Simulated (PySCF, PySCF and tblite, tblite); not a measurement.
**C₆H₇FN₂Si: telling isomers apart by computed NMR**

Aim: see whether computed shieldings tell isomers of C₆H₇FN₂Si apart.

Computed with tblite 0.8.0 (tight binding) and PySCF 2.14.0 (DFT, with response routines of our own); each step states its level. Atoms count from 0 throughout.

## 1. The molecule as given

17 atoms, charge 0, multiplicity 1; geometry from: MMFF94s geometry. This is the first candidate.

Bonds of the start (Å): C1–C2 1.40, C2–C3 1.38, C2–C8 1.43, C3–H10 1.07, C3–N4 1.36, C5–F6 1.37, C5–H11 1.12, C5–H12 1.12, C7–C8 1.37, C7–H13 1.07, C8–Si9 1.87, N0–C1 1.15, N4–C5 1.44, N4–C7 1.37, Si9–H14 1.46, Si9–H15 1.47, Si9–H16 1.46.

## 2. GFN2-xTB relaxation, isomer A, conformer 1

The job: settings as JSON, then the geometry in Å.

```
{"job": {"xc": "GFN2-xTB", "basis": "xTB", "kind": "relax"}, "charge": 0, "multiplicity": 1}
N     -2.319200     2.939300    -0.169300
C     -1.528700     2.109200    -0.110700
C     -0.577800     1.084500    -0.040100
C      0.788600     1.242400     0.028600
N      1.348900     0.007800     0.071500
C      2.746000    -0.300900     0.193600
F      3.491000     0.829900    -0.016900
C      0.358400    -0.931900     0.039500
C     -0.862500    -0.317200    -0.028300
Si    -2.560500    -1.109600    -0.074700
H      1.382200     2.135000     0.039700
H      3.044500    -1.056500    -0.571400
H      2.986400    -0.673100     1.220100
H      0.593300    -1.977700     0.069400
H     -3.237000    -0.727900    -1.314000
H     -2.350800    -2.559300    -0.029300
H     -3.323400    -0.667100     1.092600
```

On the command line:

```console
$ OMP_NUM_THREADS=1 python ens_run.py task.json out
```

This one command runs the whole study; its stages follow in the order run.

Log:

```text
step      E/eV     max force
  0    -780.51443    0.511
  1    -780.52304    0.271
  2    -780.52617    0.145
  3    -780.52651    0.104
  4    -780.52647    0.236
  5    -780.52680    0.028
  6    -780.52684    0.024
  7    -780.52690    0.019
  8    -780.52694    0.021
  9    -780.52700    0.019
 10    -780.52707    0.028
 11    -780.52715    0.034
 12    -780.52725    0.035
 13    -780.52740    0.033
 14    -780.52767    0.050
 15    -780.52818    0.072
 16    -780.52906    0.095
 17    -780.53036    0.133
 18    -780.53239    0.133
 19    -780.53497    0.101
 20    -780.53016    0.555
 21    -780.53798    0.108
 22    -780.53956    0.104
 23    -780.53277    0.743
 24    -780.54269    0.080
 25    -780.54432    0.077
 26    -780.53668    0.777
 27    -780.54713    0.091
 28    -780.54878    0.121
 29    -780.54240    0.800
 30    -780.55262    0.135
 31    -780.55481    0.161
 32    -780.55080    0.783
 33    -780.56069    0.150
 34    -780.56349    0.162
 35    -780.56009    0.724
 36    -780.57036    0.113
 37    -780.57316    0.129
 38    -780.56829    0.675
 39    -780.57920    0.120
 40    -780.58191    0.121
 41    -780.57735    0.614
 42    -780.58748    0.080
 43    -780.58965    0.082
 44    -780.59167    0.306
 45    -780.59391    0.110
 46    -780.59501    0.096
 47    -780.59854    0.122
 48    -780.60075    0.109
 49    -780.60397    0.095
 50    -780.60625    0.116
 51    -780.60688    0.210
 52    -780.60988    0.101
 53    -780.61180    0.091
 54    -780.61423    0.133
 55    -780.61571    0.123
 56    -780.61767    0.092
 57    -780.61930    0.065
 58    -780.62042    0.073
 59    -780.62110    0.073
 60    -780.62196    0.086
 61    -780.62311    0.080
 62    -780.62410    0.067
 63    -780.62450    0.057
 64    -780.62501    0.034
 65    -780.62529    0.031
 66    -780.62544    0.059
 67    -780.62546    0.129
 68    -780.62559    0.019
 69    -780.62564    0.020
 70    -780.62569    0.051
 71    -780.62572    0.015
 72    -780.62577    0.036
 73    -780.62586    0.073
 74    -780.62593    0.063
 75    -780.62599    0.021
 76    -780.62603    0.021
 77    -780.62608    0.043
 78    -780.62614    0.047
 79    -780.62621    0.028
 80    -780.62629    0.019
 81    -780.62637    0.040
 82    -780.62644    0.043
 83    -780.62650    0.026
 84    -780.62655    0.019
 85    -780.62661    0.042
 86    -780.62667    0.045
 87    -780.62670    0.028
 88    -780.62673    0.009
 89    -780.62674    0.024
 90    -780.62676    0.032
 91    -780.62677    0.021
 92    -780.62678    0.007
 93    -780.62679    0.013
 94    -780.62680    0.023
 95    -780.62682    0.021
 96    -780.62683    0.009
 97    -780.62684    0.005
 98    -780.62684    0.009
 99    -780.62684    0.009
100    -780.62685    0.007
101    -780.62685    0.006
102    -780.62686    0.010
103    -780.62686    0.008
104    -780.62686    0.004
105    -780.62686    0.005
106    -780.62687    0.006
107    -780.62687    0.006
108    -780.62687    0.004
109    -780.62687    0.006
110    -780.62688    0.011
111    -780.62688    0.012
112    -780.62688    0.006
113    -780.62688    0.002
```

Relaxing gained 0.112 eV and moved the atoms by 0.59 Å on average (rms).

## 3. Shieldings, isomer A, conformer 1: PBE0/6-31G*

The job: settings as JSON, then the geometry in Å.

```
{"job": {"xc": "PBE0", "basis": "6-31G*", "kind": "nmr", "pop": true}, "charge": 0, "multiplicity": 1}
N     -2.342637     2.922759     0.192589
C     -1.546976     2.096418     0.161372
C     -0.584955     1.078994     0.124555
C      0.773768     1.236638     0.249083
N      1.351643     0.005534     0.176707
C      2.745515    -0.252378     0.196701
F      3.269391    -0.197500    -1.074997
C      0.367630    -0.927876    -0.009259
C     -0.854271    -0.318630    -0.042675
Si    -2.543046    -1.102956    -0.265144
H      1.356048     2.126887     0.385313
H      2.950564    -1.261581     0.573587
H      3.276696     0.506084     0.784340
H      0.610574    -1.968083    -0.100874
H     -3.120401    -0.646126    -1.529118
H     -2.339346    -2.553316    -0.284787
H     -3.390893    -0.717967     0.862984
```

Log:

```text
coarse grid: 15696 points
cycle   1  E = -730.9826406514  dE =  1.782e+00  |g| = 6.962e-01  |ddm| = 4.515e+00
cycle   2  E = -730.7693712090  dE =  2.133e-01  |g| = 1.231e+00  |ddm| = 2.027e+00
cycle   3  E = -731.0830851343  dE = -3.137e-01  |g| = 1.748e-01  |ddm| = 1.394e+00
cycle   4  E = -731.0884093550  dE = -5.324e-03  |g| = 9.020e-02  |ddm| = 2.304e-01
cycle   5  E = -731.0899671577  dE = -1.558e-03  |g| = 3.123e-02  |ddm| = 1.064e-01
cycle   6  E = -731.0901841436  dE = -2.170e-04  |g| = 7.598e-03  |ddm| = 3.580e-02
cycle   7  E = -731.0901983798  dE = -1.424e-05  |g| = 1.422e-03  |ddm| = 9.261e-03
cycle   8  E = -731.0901988332  dE = -4.534e-07  |g| = 4.597e-04  |ddm| = 1.901e-03
final grid: 150368 points
cycle   9  E = -731.0107787628  dE = -3.626e-05  |g| = 8.147e-03  |ddm| = 3.423e-02
cycle  10  E = -731.0107710731  dE =  7.690e-06  |g| = 1.055e-02  |ddm| = 1.898e-02
cycle  11  E = -731.0107944353  dE = -2.336e-05  |g| = 1.485e-03  |ddm| = 1.050e-02
cycle  12  E = -731.0107948782  dE = -4.428e-07  |g| = 4.970e-04  |ddm| = 2.008e-03
cycle  13  E = -731.0107949279  dE = -4.976e-08  |g| = 1.541e-04  |ddm| = 5.337e-04
cycle  14  E = -731.0107949318  dE = -3.911e-09  |g| = 8.059e-05  |ddm| = 2.072e-04
cycle  15  E = -731.0107949332  dE = -1.380e-09  |g| = 2.238e-05  |ddm| = 8.984e-05
cycle  16  E = -731.0107949333  dE = -1.216e-10  |g| = 6.040e-06  |ddm| = 2.857e-05
converged SCF energy = -731.0107949333

GIAO shielding tensors (ppm)
atom      isotropic    diamagn.    paramagn.     s11        s22        s33       span
  0 N      -10.431     346.163    -356.594   -161.474   -112.135    242.317    403.790
  1 C       90.797     257.752    -166.955    -13.074     -5.532    290.996    304.069
  2 C       96.052     258.195    -162.143     30.630     95.888    161.638    131.008
  3 C       71.621     259.282    -187.661     -1.881     76.443    140.302    142.183
  4 N       92.158     331.140    -238.982     35.323     53.262    187.889    152.566
  5 C      110.364     237.788    -127.424     89.589    102.943    138.560     48.971
  6 F      357.419     468.752    -111.333    279.197    343.274    449.786    170.590
  7 C       73.349     260.838    -187.489      1.318     84.879    133.851    132.533
  8 C       85.874     253.559    -167.685     26.071     53.522    178.030    151.959
  9 Si     467.838     884.674    -416.836    450.793    464.113    488.609     37.816
 10 H       25.298      30.246      -4.947     22.117     26.112     27.666      5.549
 11 H       26.459      27.252      -0.793     22.419     26.970     29.987      7.568
 12 H       26.457      26.770      -0.313     22.340     26.972     30.060      7.721
 13 H       25.759      32.268      -6.509     21.779     27.065     28.432      6.653
 14 H       27.651      29.870      -2.219     24.274     25.968     32.711      8.437
 15 H       27.873      30.011      -2.138     23.924     27.046     32.647      8.723
 16 H       27.625      29.821      -2.195     24.040     26.316     32.520      8.480
```

It took 24 s on 1 thread of Arm Neoverse V2, shared host.

Key values: HOMO -6.99 eV, LUMO -0.45 eV; dipole 5.63 D.

## 4. The ensemble, isomer A: properties at PBE0/6-31G*

The job: settings as JSON, then the geometry in Å.

```
{"job": {"study": "conf", "smiles": "N#Cc1cn(CF)cc1[SiH3]", "search": {"seed": 4633, "n_embed": 60, "ff_keep": 14, "window": 2.5, "nmax": 4, "temps": [250, 298.15, 350], "t_ref": 298.15, "order": 0.001}, "level": {"nmr": {"xc": "PBE0", "basis": "6-31G*"}}, "kind": "conf"}, "charge": 0, "multiplicity": 1}
N     -2.342637     2.922759     0.192589
C     -1.546976     2.096418     0.161372
C     -0.584955     1.078994     0.124555
C      0.773768     1.236638     0.249083
N      1.351643     0.005534     0.176707
C      2.745515    -0.252378     0.196701
F      3.269391    -0.197500    -1.074997
C      0.367630    -0.927876    -0.009259
C     -0.854271    -0.318630    -0.042675
Si    -2.543046    -1.102956    -0.265144
H      1.356048     2.126887     0.385313
H      2.950564    -1.261581     0.573587
H      3.276696     0.506084     0.784340
H      0.610574    -1.968083    -0.100874
H     -3.120401    -0.646126    -1.529118
H     -2.339346    -2.553316    -0.284787
H     -3.390893    -0.717967     0.862984
```

Log:

```text
conformer  sym    E(xTB)   E(DFT)   G(298.15 K)  weight  dipole/D
    1     C1      0.000    0.000    0.000   1.0000    5.633

mean shielding (ppm) by class
class atoms           250 K   298.15 K      350 K
  0 N  0            -10.431    -10.431    -10.431
  1 C  1             90.797     90.797     90.797
  2 C  2             96.052     96.052     96.052
  3 C  3             71.621     71.621     71.621
  4 N  4             92.158     92.158     92.158
  5 C  5            110.364    110.364    110.364
  6 F  6            357.419    357.419    357.419
  7 C  7             73.349     73.349     73.349
  8 C  8             85.874     85.874     85.874
  9 Si 9            467.838    467.838    467.838
 10 H  10            25.299     25.299     25.299
 11 H  11,12         26.458     26.458     26.458
 12 H  13            25.759     25.759     25.759
 13 H  14,15,16      27.716     27.716     27.716
```

The search (ETKDG and KDG, MMFF94s, GFN2-xTB) embedded 60 structures, kept 2 distinct ones after the force field and 1 after xTB; 1 was carried on (window 2.5 kcal/mol at the search's own energies). Energies: PBE0/6-31G* with D3(BJ).

Conformer by conformer (298 K):

```csv
no.,group,mirror pair,ΔE xTB,ΔE DFT,ΔG,weight (%),μ (D),C3–N4–C5–F6 (°),"A, B, C (GHz)"
1,C1,yes,0.00,0.00,0.00,100.0,5.63,-88,"1.81, 0.71, 0.54"
```

Energies in kcal/mol. ΔG holds xTB vibrations and rotation, symmetry numbers and mirror pairs.

Shifts against references run at the same level (¹⁹F CFCl3 192.5, ²⁹Si TMS 415.5, ¹H TMS 32.41, ¹³C TMS 196.4, ¹⁵N NH3 261.4 ppm of shielding), by class of atoms, at 298 K:

```csv
atoms,environment,average
C3,aromatic CH next to a ring nitrogen,124.8
C7,aromatic CH next to a ring nitrogen,123.0
C8,substituted aromatic carbon,110.5
C1,nitrile carbon,105.6
C2,substituted aromatic carbon,100.3
C5,sp3 CH2 bonded to F and N,86.0
H10,hydrogen on an aromatic CH next to a ring nitrogen,7.11
H13,hydrogen on an aromatic CH next to a ring nitrogen,6.65
"H11, H12",hydrogen on an sp3 CH2 bonded to F and N,5.95
"H14, H15, H16",hydrogen on a silicon bonded to C,4.70
N0,nitrile nitrogen,271.9
N4,pyrrole-type ring nitrogen,169.3
F6,fluorine on an sp3 carbon,-164.9
Si9,"silicon bonded to C, 3 H",-52.3
```

Effective distances for nuclear Overhauser effects, ⟨r⁻⁶⟩^(−1/6) over all pairs of two classes (Å): H11···H13 2.80; H10···H11 2.81; H13···H14 3.49.

## 5. GFN2-xTB relaxation, isomer B, conformer 1

The job: settings as JSON, then the geometry in Å.

```
{"job": {"xc": "GFN2-xTB", "basis": "xTB", "kind": "relax"}, "charge": 0, "multiplicity": 1}
C     -0.965400     1.812800     0.336400
N     -0.050200     0.734600     0.091000
C     -0.353100    -0.621600    -0.046100
Si    -2.115400    -1.365200     0.011800
C      0.859800    -1.269700    -0.248800
C      1.896200    -0.306900    -0.231200
C      3.300500    -0.526600    -0.399000
N      4.440400    -0.729300    -0.529200
C      1.311400     0.903400    -0.006400
F      1.939000     2.082100     0.092700
H     -1.675600     1.862600    -0.503300
H     -1.502700     1.622400     1.278400
H     -0.431200     2.760100     0.420500
H     -2.014000    -2.839200    -0.188700
H     -2.931600    -0.723600    -1.039600
H     -2.697700    -1.052000     1.359600
H      0.982500    -2.331800    -0.408100
```

Log:

```text
step      E/eV     max force
  0    -780.57385    2.342
  1    -780.57037    5.413
  2    -780.65424    1.519
  3    -780.68982    0.785
  4    -780.71052    0.335
  5    -780.72983    0.409
  6    -780.73442    0.223
  7    -780.73855    0.128
  8    -780.74103    0.161
  9    -780.74352    0.159
 10    -780.74544    0.103
 11    -780.74725    0.109
 12    -780.74863    0.101
 13    -780.74948    0.067
 14    -780.74994    0.051
 15    -780.75029    0.046
 16    -780.75064    0.068
 17    -780.75100    0.060
 18    -780.75133    0.038
 19    -780.75133    0.038
 20    -780.75148    0.030
 21    -780.75168    0.132
 22    -780.75166    0.187
 23    -780.75183    0.051
 24    -780.75192    0.036
 25    -780.75217    0.100
 26    -780.75235    0.100
 27    -780.75254    0.057
 28    -780.75270    0.046
 29    -780.75287    0.077
 30    -780.75299    0.063
 31    -780.75308    0.025
 32    -780.75315    0.026
 33    -780.75323    0.045
 34    -780.75329    0.040
 35    -780.75332    0.018
 36    -780.75335    0.019
 37    -780.75338    0.035
 38    -780.75341    0.036
 39    -780.75344    0.019
 40    -780.75344    0.007
 41    -780.75345    0.011
 42    -780.75345    0.010
 43    -780.75346    0.006
 44    -780.75346    0.003
```

Relaxing gained 0.180 eV and moved the atoms by 0.06 Å on average (rms).

## 6. Shieldings, isomer B, conformer 1: PBE0/6-31G*

The job: settings as JSON, then the geometry in Å.

```
{"job": {"xc": "PBE0", "basis": "6-31G*", "kind": "nmr", "pop": false}, "charge": 0, "multiplicity": 1}
C     -0.988491     1.773580     0.334309
N     -0.033410     0.726518     0.100221
C     -0.324168    -0.610535    -0.051031
Si    -2.059650    -1.309519     0.024311
C      0.862317    -1.271210    -0.255785
C      1.916267    -0.322047    -0.231197
C      3.284805    -0.568359    -0.397794
N      4.401254    -0.791742    -0.536779
C      1.298290     0.892218    -0.007547
F      1.830331     2.110443     0.103990
H     -1.701908     1.825331    -0.489573
H     -1.534940     1.586430     1.259921
H     -0.465275     2.725415     0.414258
H     -1.954723    -2.748722    -0.183300
H     -2.876342    -0.679262    -1.018906
H     -2.644655    -1.001897     1.334168
H      0.983300    -2.324613    -0.409176
```

Log:

```text
coarse grid: 15696 points
cycle   1  E = -730.9871872522  dE =  1.828e+00  |g| = 6.615e-01  |ddm| = 4.504e+00
cycle   2  E = -730.7445379815  dE =  2.426e-01  |g| = 1.237e+00  |ddm| = 2.039e+00
cycle   3  E = -731.0824613288  dE = -3.379e-01  |g| = 1.776e-01  |ddm| = 1.443e+00
cycle   4  E = -731.0879942123  dE = -5.533e-03  |g| = 9.043e-02  |ddm| = 2.296e-01
cycle   5  E = -731.0896106473  dE = -1.616e-03  |g| = 2.936e-02  |ddm| = 1.077e-01
cycle   6  E = -731.0898123926  dE = -2.017e-04  |g| = 6.356e-03  |ddm| = 3.436e-02
cycle   7  E = -731.0898205697  dE = -8.177e-06  |g| = 2.036e-03  |ddm| = 7.638e-03
final grid: 150368 points
cycle   8  E = -731.0104213862  dE = -3.087e-05  |g| = 8.352e-03  |ddm| = 3.231e-02
cycle   9  E = -731.0103990982  dE =  2.229e-05  |g| = 1.307e-02  |ddm| = 2.036e-02
cycle  10  E = -731.0104383175  dE = -3.922e-05  |g| = 1.695e-03  |ddm| = 1.312e-02
cycle  11  E = -731.0104390132  dE = -6.956e-07  |g| = 3.663e-04  |ddm| = 2.030e-03
cycle  12  E = -731.0104390424  dE = -2.919e-08  |g| = 1.225e-04  |ddm| = 4.717e-04
cycle  13  E = -731.0104390455  dE = -3.111e-09  |g| = 3.325e-05  |ddm| = 1.535e-04
cycle  14  E = -731.0104390457  dE = -2.312e-10  |g| = 1.577e-05  |ddm| = 5.199e-05
converged SCF energy = -731.0104390457

GIAO shielding tensors (ppm)
atom      isotropic    diamagn.    paramagn.     s11        s22        s33       span
  0 C      166.092     248.734     -82.642    145.853    155.977    196.446     50.592
  1 N      119.417     330.716    -211.298     49.620    120.700    187.931    138.311
  2 C       90.804     254.836    -164.032     28.212     90.186    154.015    125.803
  3 Si     470.316     884.726    -414.410    444.874    474.087    491.987     47.113
  4 C       77.431     259.759    -182.328     -4.922     72.001    165.213    170.134
  5 C      120.843     259.183    -138.340     87.434    104.561    170.536     83.102
  6 C       93.552     255.984    -162.432     -7.513     -3.857    292.028    299.541
  7 N       -9.444     344.800    -354.244   -169.218   -104.327    245.213    414.432
  8 C       49.173     252.221    -203.048     -3.184     62.520     88.183     91.366
  9 F      313.782     470.071    -156.289    217.646    316.580    407.121    189.475
 10 H       29.007      30.261      -1.254     24.151     27.614     35.256     11.105
 11 H       29.007      30.267      -1.260     24.137     27.638     35.245     11.108
 12 H       28.607      29.642      -1.035     22.864     29.411     33.545     10.682
 13 H       27.856      29.768      -1.912     23.933     26.930     32.704      8.771
 14 H       27.698      30.372      -2.674     24.069     26.271     32.754      8.685
 15 H       27.698      30.368      -2.670     24.076     26.257     32.762      8.687
 16 H       25.931      30.588      -4.657     22.873     26.532     28.387      5.514
```

It took 20 s on 1 thread of Arm Neoverse V2, shared host.

This run: HOMO -6.63 eV, LUMO 0.03 eV; dipole 6.40 D.

## 7. The ensemble, isomer B: properties at PBE0/6-31G*

The job: settings as JSON, then the geometry in Å.

```
{"job": {"study": "conf", "smiles": "Cn1c([SiH3])cc(C#N)c1F", "search": {"seed": 4633, "n_embed": 60, "ff_keep": 14, "window": 2.5, "nmax": 4, "temps": [250, 298.15, 350], "t_ref": 298.15, "order": 0.001}, "level": {"nmr": {"xc": "PBE0", "basis": "6-31G*"}}, "kind": "conf"}, "charge": 0, "multiplicity": 1}
C     -0.988491     1.773580     0.334309
N     -0.033410     0.726518     0.100221
C     -0.324168    -0.610535    -0.051031
Si    -2.059650    -1.309519     0.024311
C      0.862317    -1.271210    -0.255785
C      1.916267    -0.322047    -0.231197
C      3.284805    -0.568359    -0.397794
N      4.401254    -0.791742    -0.536779
C      1.298290     0.892218    -0.007547
F      1.830331     2.110443     0.103990
H     -1.701908     1.825331    -0.489573
H     -1.534940     1.586430     1.259921
H     -0.465275     2.725415     0.414258
H     -1.954723    -2.748722    -0.183300
H     -2.876342    -0.679262    -1.018906
H     -2.644655    -1.001897     1.334168
H      0.983300    -2.324613    -0.409176
```

Log:

```text
conformer  sym    E(xTB)   E(DFT)   G(298.15 K)  weight  dipole/D
    1     Cs      0.000    0.000    0.000   1.0000    6.401

mean shielding (ppm) by class
class atoms           250 K   298.15 K      350 K
  0 C  0            166.092    166.092    166.092
  1 N  1            119.417    119.417    119.417
  2 C  2             90.805     90.805     90.805
  3 Si 3            470.316    470.316    470.316
  4 C  4             77.431     77.431     77.431
  5 C  5            120.843    120.843    120.843
  6 C  6             93.552     93.552     93.552
  7 N  7             -9.444     -9.444     -9.444
  8 C  8             49.173     49.173     49.173
  9 F  9            313.782    313.782    313.782
 10 H  10,11,12      28.874     28.874     28.874
 11 H  13,14,15      27.751     27.751     27.751
 12 H  16            25.931     25.931     25.931
```

The search (ETKDG and KDG, MMFF94s, GFN2-xTB) embedded 60 structures, kept 1 distinct ones after the force field and 1 after xTB; 1 was carried on (window 2.5 kcal/mol at the search's own energies). Energies: PBE0/6-31G* with D3(BJ).

Conformer by conformer (298 K):

```csv
no.,group,mirror pair,ΔE xTB,ΔE DFT,ΔG,weight (%),μ (D),"A, B, C (GHz)"
1,Cs,no,0.00,0.00,0.00,100.0,6.40,"1.98, 0.78, 0.57"
```

Energies in kcal/mol. ΔG holds xTB vibrations and rotation, symmetry numbers and mirror pairs.

Shifts against references run at the same level (¹⁹F CFCl3 192.5, ²⁹Si TMS 415.5, ¹H TMS 32.41, ¹³C TMS 196.4, ¹⁵N NH3 261.4 ppm of shielding), by class of atoms, at 298 K:

```csv
atoms,environment,average
C8,aromatic carbon bearing fluorine,147.2
C4,aromatic CH,119.0
C2,substituted aromatic carbon next to a ring nitrogen,105.6
C6,nitrile carbon,102.8
C5,substituted aromatic carbon,75.5
C0,methyl carbon bonded to N,30.3
H16,hydrogen on an aromatic CH,6.48
"H13, H14, H15",hydrogen on a silicon bonded to C,4.66
"H10, H11, H12",hydrogen on a methyl carbon bonded to N,3.54
N7,nitrile nitrogen,270.9
N1,pyrrole-type ring nitrogen,142.0
Si3,"silicon bonded to C, 3 H",-54.8
F9,aryl fluorine,-121.2
```

Effective distances for nuclear Overhauser effects, ⟨r⁻⁶⟩^(−1/6) over all pairs of two classes (Å): H10···H13 3.42; H13···H16 3.45.

[end of part 1 of 4]
